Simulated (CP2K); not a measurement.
# C3H5ClSi (SMILES C#CC([SiH3])Cl) at IPEA1-xTB, part 2 of 2

CP2K 2026.2.

**3. The doublet cation**

molecule.inp reads:

```
&GLOBAL
 PROJECT molecule
 RUN_TYPE ENERGY_FORCE
 PRINT_LEVEL MEDIUM
&END GLOBAL

&FORCE_EVAL
 METHOD QS
 &DFT
  CHARGE 1
  MULTIPLICITY 2
  SPIN_POLARIZED T
  &QS
   METHOD XTB
   EPS_DEFAULT 1.0E-10
   &XTB
    GFN_TYPE TBLITE
    &TBLITE
     METHOD IPEA1
    &END TBLITE
    CHECK_ATOMIC_CHARGES F
   &END XTB
  &END QS
  &POISSON
   PERIODIC NONE
   POISSON_SOLVER ANALYTIC
  &END POISSON
  &SCF
   SCF_GUESS ATOMIC
   EPS_SCF 1.0E-06
   MAX_SCF 150
   ADDED_MOS 8
   &DIAGONALIZATION
    ALGORITHM STANDARD
   &END DIAGONALIZATION
   &MIXING
    METHOD DIRECT_P_MIXING
    ALPHA 0.4
   &END MIXING
  &END SCF
  &PRINT
   &MOMENTS
    PERIODIC F
    REFERENCE COM
    MAX_MOMENT 1
   &END MOMENTS
   &MO ON
    ENERGIES T
    OCCUPATION_NUMBERS T
    NDIGITS 6
    &EACH
     QS_SCF 0
    &END EACH
    ADD_LAST NUMERIC
   &END MO
   &HIRSHFELD OFF
   &END HIRSHFELD
  &END PRINT
 &END DFT
 &SUBSYS
  &CELL
   ABC [angstrom] 16.7 15.8 15.4
   PERIODIC NONE
  &END CELL
  &COORD
   UNIT bohr
   C     -3.4437991     2.6605454     1.2813477
   C     -1.7804622     1.7147375     0.0702222
   C      0.1508190     0.4700127    -1.3565210
   Si     2.1450092    -1.8326375     0.6297701
   Cl    -1.3049882    -1.4087908    -3.8289064
   H     -4.8767217     3.5435388     2.3275379
   H      1.3117723     1.8648951    -2.3360416
   H      3.3673975    -0.3452908     2.6164014
   H      3.9938984    -2.9460830    -1.0909578
   H      0.4370748    -3.7209274     1.6871286
  &END COORD
  &TOPOLOGY
   &CENTER_COORDINATES
   &END CENTER_COORDINATES
  &END TOPOLOGY
 &END SUBSYS
 &PRINT
  &FORCES ON
  &END FORCES
 &END PRINT
&END FORCE_EVAL
```

The run is started by

```sh
$ OMP_NUM_THREADS=1 cp2k.psmp molecule.inp > molecule.out
```

Standard output:

```text
CP2K| version string:                                       CP2K version 2026.2
 CP2K| Input file name                                              molecule.inp

 GLOBAL| Basis set file name                                           BASIS_SET
 GLOBAL| Potential file name                                           POTENTIAL
 GLOBAL| Coordinate file name                                      __STD_INPUT__
 GLOBAL| Method name                                                        CP2K
 GLOBAL| Project name                                                   molecule
 GLOBAL| Run type                                                   ENERGY_FORCE
 GLOBAL| FFT library                                                       FFTW3
 GLOBAL| Diagonalization library                                       ScaLAPACK
 GLOBAL| Global print level                                               MEDIUM
 GLOBAL| Total number of message passing processes                             1
 GLOBAL| Number of threads for this process                                    1
 GLOBAL| CPU model name                                                  UNKNOWN

 CELL| Volume [angstrom^3]:                                          4063.444000
 CELL| Vector a [angstrom]:      16.700     0.000     0.000   |a| =    16.700000
 CELL| Vector b [angstrom]:       0.000    15.800     0.000   |b| =    15.800000
 CELL| Vector c [angstrom]:       0.000     0.000    15.400   |c| =    15.400000
 CELL| Angle (b,c), alpha [degree]:                                    90.000000
 CELL| Angle (a,c), beta  [degree]:                                    90.000000
 CELL| Angle (a,b), gamma [degree]:                                    90.000000
 CELL| Numerically orthorhombic:                                             YES
 CELL| Periodicity                                                          NONE

 GENERATE|  Preliminary Number of Bonds generated:                             0
 GENERATE|  Achieved consistency in connectivity generation.

                  #####   #####        #     #   #     #       #
                 #     # #     #      #    ##### #     #   # #####  ####
                 #     # #           #       #   ###   #       #   #    #
                 #     #  #####     #        #   #  #  #   #   #   ######
                 #   # #       #   #         #   #   # #   #   #   #
                 #    #  #     #  #          #   #  #  # # #   #    #   #
                  #### #  #####  #           #   ###   ##  #   #     ###

                                   IPEA1-xTB
                                 Version 0.0

 xTB| Parameter file                                             xTB1_parameters
 xTB| Basis expansion STO-NG                                                   6
 xTB| Basis expansion STO-NG for Hydrogen                                      4
 xTB| Repulsive pair potential accuracy                               0.1000E-09
 xTB| Repulsive enhancement factor                                      0.000000
 xTB| Halogen interaction potential                                            T
 xTB| Halogen interaction potential cutoff radius                         20.000
 xTB| Nonbonded interactions                                                   F
 xTB| vdW potential type:                                              DFTD3(BJ)
 xTB| D3 Dispersion: Parameter                                         dftd3.dat
 xTB| Huckel constants ks kp kd                        1.850     2.250     2.000
 xTB| Huckel constants ksp k2sh                                  2.080     2.850
 xTB| Mataga-Nishimoto exponent                                            2.000
 xTB| Repulsion potential exponent                                         1.500
 xTB| Coordination number scaling kcn(s) kcn(p) kc     0.006    -0.003    -0.005
 xTB| Electronegativity scaling                                           -0.007
 xTB| Halogen potential scaling kxr kx2                          1.300     0.440
 xTB| SCC mixer:                                                       AUTO
 xTB| tblite accuracy:                                                 1.000E+00
 xTB| tblite SCC mixer damping:                                            0.400
 xTB| tblite SCC mixer iterations:                                           250
 xTB| tblite SCC mixer memory:                                               250
 xTB| tblite SCC mixer solver:                                         GVD
 xTB| tblite SCC mixer omega0:                                         1.000E-02
 xTB| tblite SCC mixer min weight:                                     1.000E+00
 xTB| tblite SCC mixer max weight:                                     1.000E+05
 xTB| tblite SCC mixer weight factor:                                  1.000E-02

 ATOMIC KIND INFORMATION

  1. Atomic kind: C                                     Number of atoms:       3

     Orbital Basis Set                                                 C _STO-9G

       Number of orbital shell sets:                                           3
       Number of orbital shells:                                               3
       Number of primitive Cartesian functions:                               21
       Number of Cartesian basis functions:                                    5
       Number of spherical basis functions:                                    5
       Norm type:                                                              3

     AE Potential information for                                         Carbon
       Gaussian exponent of the core charge distribution:               3.373250
       Electronic configuration (s p d ...):                       2   2   0   0

[... 122 lines left out ...]
 SCF WAVEFUNCTION OPTIMIZATION

  Step     Update method      Time    Convergence         Total energy    Change
  ------------------------------------------------------------------------------
     1 TBLite/Diag 0.40E+00    0.0     0.44260766       -14.5960731084 -1.46E+01
     2 TBLite/Diag 0.40E+00    0.0     0.61984799       -14.6016486631 -5.58E-03
     3 TBLite/Diag 0.40E+00    0.0     0.21960919       -15.5984852294 -9.97E-01
     4 TBLite/Diag 0.40E+00    0.0     0.07827108       -15.6761199671 -7.76E-02
     5 TBLite/Diag 0.40E+00    0.0     0.02584164       -15.6809443648 -4.82E-03
     6 TBLite/Diag 0.40E+00    0.0     0.02348674       -15.6843475447 -3.40E-03
     7 TBLite/Diag 0.40E+00    0.0     0.00987761       -15.6848944176 -5.47E-04
     8 TBLite/Diag 0.40E+00    0.0     0.00138119       -15.6848916956  2.72E-06
     9 TBLite/Diag 0.40E+00    0.0     0.00349597       -15.6848972451 -5.55E-06
    10 TBLite/Diag 0.40E+00    0.0     0.00097416       -15.6849000626 -2.82E-06
    11 TBLite/Diag 0.40E+00    0.0     0.00025132       -15.6849003519 -2.89E-07
    12 TBLite/Diag 0.40E+00    0.0     0.00017565       -15.6849003736 -2.18E-08
    13 TBLite/Diag 0.40E+00    0.0     0.00002611       -15.6849003861 -1.24E-08
    14 TBLite/Diag 0.40E+00    0.0     0.00000374       -15.6849003862 -1.16E-10
    15 TBLite/Diag 0.40E+00    0.0     0.00001058       -15.6849003863 -1.66E-10
    16 TBLite/Diag 0.40E+00    0.0     0.00000040       -15.6849003863 -4.01E-12

  *** SCF run converged in    16 steps ***

  Core Hamiltonian energy:                                    -16.05137691878865
  Repulsive potential energy:                                   0.28511320276232
  Electrostatic energy:                                         0.08785606467298
  Self-consistent dispersion energy:                            0.00000000000000
  Non-self consistent dispersion energy:                       -0.00400808711294
  Correction for halogen bonding:                               0.00000000000000
  Electronic entropic energy:                                  -0.00011120312897
  Fermi energy:                                                -0.60138807367670

  Total energy:                                               -15.68490038633937
  Total energy (extrapolated to T->0):                        -15.68484478477489

 MULLIKEN POPULATION ANALYSIS

 # Atom  Element  Kind  Atomic population (alpha,beta)   Net charge  Spin moment
      1   C          1           2.112923     1.841646     0.045431     0.271277
      2   C          1           1.987805     1.964115     0.048080     0.023690
      3   C          1           2.109510     1.820115     0.070375     0.289395
[... 6 lines of this table left out ...]
     10   H          4           0.501282     0.495020     0.003698     0.006262
 # Total charge and spin        13.989447    13.010553     1.000000

 TB_DIPOLE| Dipole type                                             non-periodic
 TB_DIPOLE| Ref. Point [Bohr]      15.81253264      14.58891511      14.05888889
 TB_DIPOLE| Moment [a.u.]           0.29857877       0.65181393       0.84062267
 TB_DIPOLE| Moment [Debye]          0.75891146       1.65674559       2.13664949
 TB_DIPOLE| Derivative [a.u.]       0.00000000       0.00000000       0.00000000

 MO| ALPHA EIGENVALUES AND OCCUPATION NUMBERS
 MO|
 MO|  Index      Eigenvalue [a.u.]        Eigenvalue [eV]             Occupation
 MO|      1              -1.132126             -30.806708               1.000000
 MO|      2              -1.020990             -27.782552               1.000000
 MO|      3              -0.950250             -25.857613               1.000000
[... 39 lines of this table left out ...]
 MO|     43              89.844480            2444.792636               0.000000
 MO| Sum:                                                              13.989447
 MO| E(Fermi):           -0.601388 a.u.        -16.364602 eV

 MO| BETA EIGENVALUES AND OCCUPATION NUMBERS
 MO|
 MO|  Index      Eigenvalue [a.u.]        Eigenvalue [eV]             Occupation
 MO|      1              -1.123515             -30.572403               1.000000
 MO|      2              -1.013706             -27.584336               1.000000
 MO|      3              -0.941558             -25.621107               1.000000
[... 17 lines of this table left out ...]
 MO|     21              -0.300761              -8.184121               0.000000
 MO| Sum:                                                              13.010553
 MO| E(Fermi):           -0.601388 a.u.        -16.364602 eV

 ENERGY| Total FORCE_EVAL ( QS ) energy [hartree]            -15.684900386339370

 FORCES| Atomic forces [hartree/bohr]
 FORCES|   Atom     x               y               z               |f|
 FORCES|      1 -1.85694472E-02  9.22452835E-03  1.65257075E-02   2.65144357E-02
 FORCES|      2  4.20595744E-02 -3.12075321E-02 -2.37745763E-02   5.75165049E-02
 FORCES|      3 -5.13143594E-02  2.10250119E-02 -3.04608050E-02   6.32698605E-02
[... 7 lines of this table left out ...]
 FORCES| Sum     2.77555756E-17  4.46691295E-16  3.56485674E-16
 FORCES| Total atomic force                                       5.72176128E-16

 MEMORY| Estimated peak process memory [MiB]                                 144

 -------------------------------------------------------------------------------
 ----                             MULTIGRID INFO                            ----
 -------------------------------------------------------------------------------
 total grid count     :          4160              cutoff [a.u.]            1.00

 -------------------------------------------------------------------------------
 -                                                                             -
 -                                T I M I N G                                  -
 -                                                                             -
 -------------------------------------------------------------------------------
 SUBROUTINE                       CALLS  ASD         SELF TIME        TOTAL TIME
                                MAXIMUM       AVERAGE  MAXIMUM  AVERAGE  MAXIMUM
 CP2K                                 1  1.0    0.004    0.004    0.109    0.109
 qs_forces                            1  2.0    0.000    0.000    0.095    0.095
 qs_energies                          1  3.0    0.000    0.000    0.086    0.086
 scf_env_do_scf                       1  4.0    0.000    0.000    0.077    0.077
 scf_env_do_scf_inner_loop           16  5.0    0.003    0.003    0.077    0.077
 qs_scf_new_mos                      16  6.0    0.000    0.000    0.066    0.066
 cp_dbcsr_plus_fm_fm_t               36  7.9    0.001    0.001    0.036    0.036
 calculate_dm_sparse                 34  7.0    0.000    0.000    0.035    0.035
 dbcsr_multiply_generic              36  8.9    0.002    0.002    0.027    0.027
 eigensolver                         33  7.0    0.002    0.002    0.015    0.015
 make_m2s                            72  9.9    0.001    0.001    0.014    0.014
 copy_dbcsr_to_fm                    64  7.4    0.001    0.001    0.013    0.013
 dbcsr_complete_redistribute        135  9.2    0.007    0.007    0.012    0.012
 cp_fm_syevd                         33  8.0    0.011    0.011    0.011    0.011
 qs_diis_b_step                      15  7.0    0.000    0.000    0.011    0.011
 -------------------------------------------------------------------------------

 -------------------------------------------------------------------------------
```

Run time: 0.5 s. Hardware: 1 thread of Arm Neoverse N1, shared host; peak memory 0.14 GiB.

**4. Outcome**

What follows sums up all 2 parts.

Level: IPEA1-xTB.

```
                                                   quantity         value
                             singlet C3H5ClSi: total energy  -16.19655 Eh
singlet C3H5ClSi: dipole moment (from atomic charges alone)        1.48 D
                              singlet C3H5ClSi: HOMO energy     -11.64 eV
                              singlet C3H5ClSi: LUMO energy      -6.42 eV
                            singlet C3H5ClSi: HOMO–LUMO gap       5.22 eV
                 singlet C3H5ClSi: largest force on an atom    0.811 eV/Å
                               doublet cation: total energy  -15.68490 Eh
         doublet cation: HOMO energy (highest over α and β)     -16.48 eV
          doublet cation: LUMO energy (lowest over α and β)     -16.25 eV
                   doublet cation: largest force on an atom    3.253 eV/Å
         vertical ionisation energy (to the doublet cation)     13.923 eV
```

**Reading.** The vertical ionisation energy comes to 13.92 eV (321 kcal/mol). The largest force (singlet C3H5ClSi) is 0.81 eV/Å: the shape isn't a stationary point for this species at this level. xTB total energies overstate such differences by several eV unless an empirical shift is taken off; none is applied here. The dipole (singlet C3H5ClSi) comes from point charges on the atoms alone, without atomic dipoles, so it is partial.
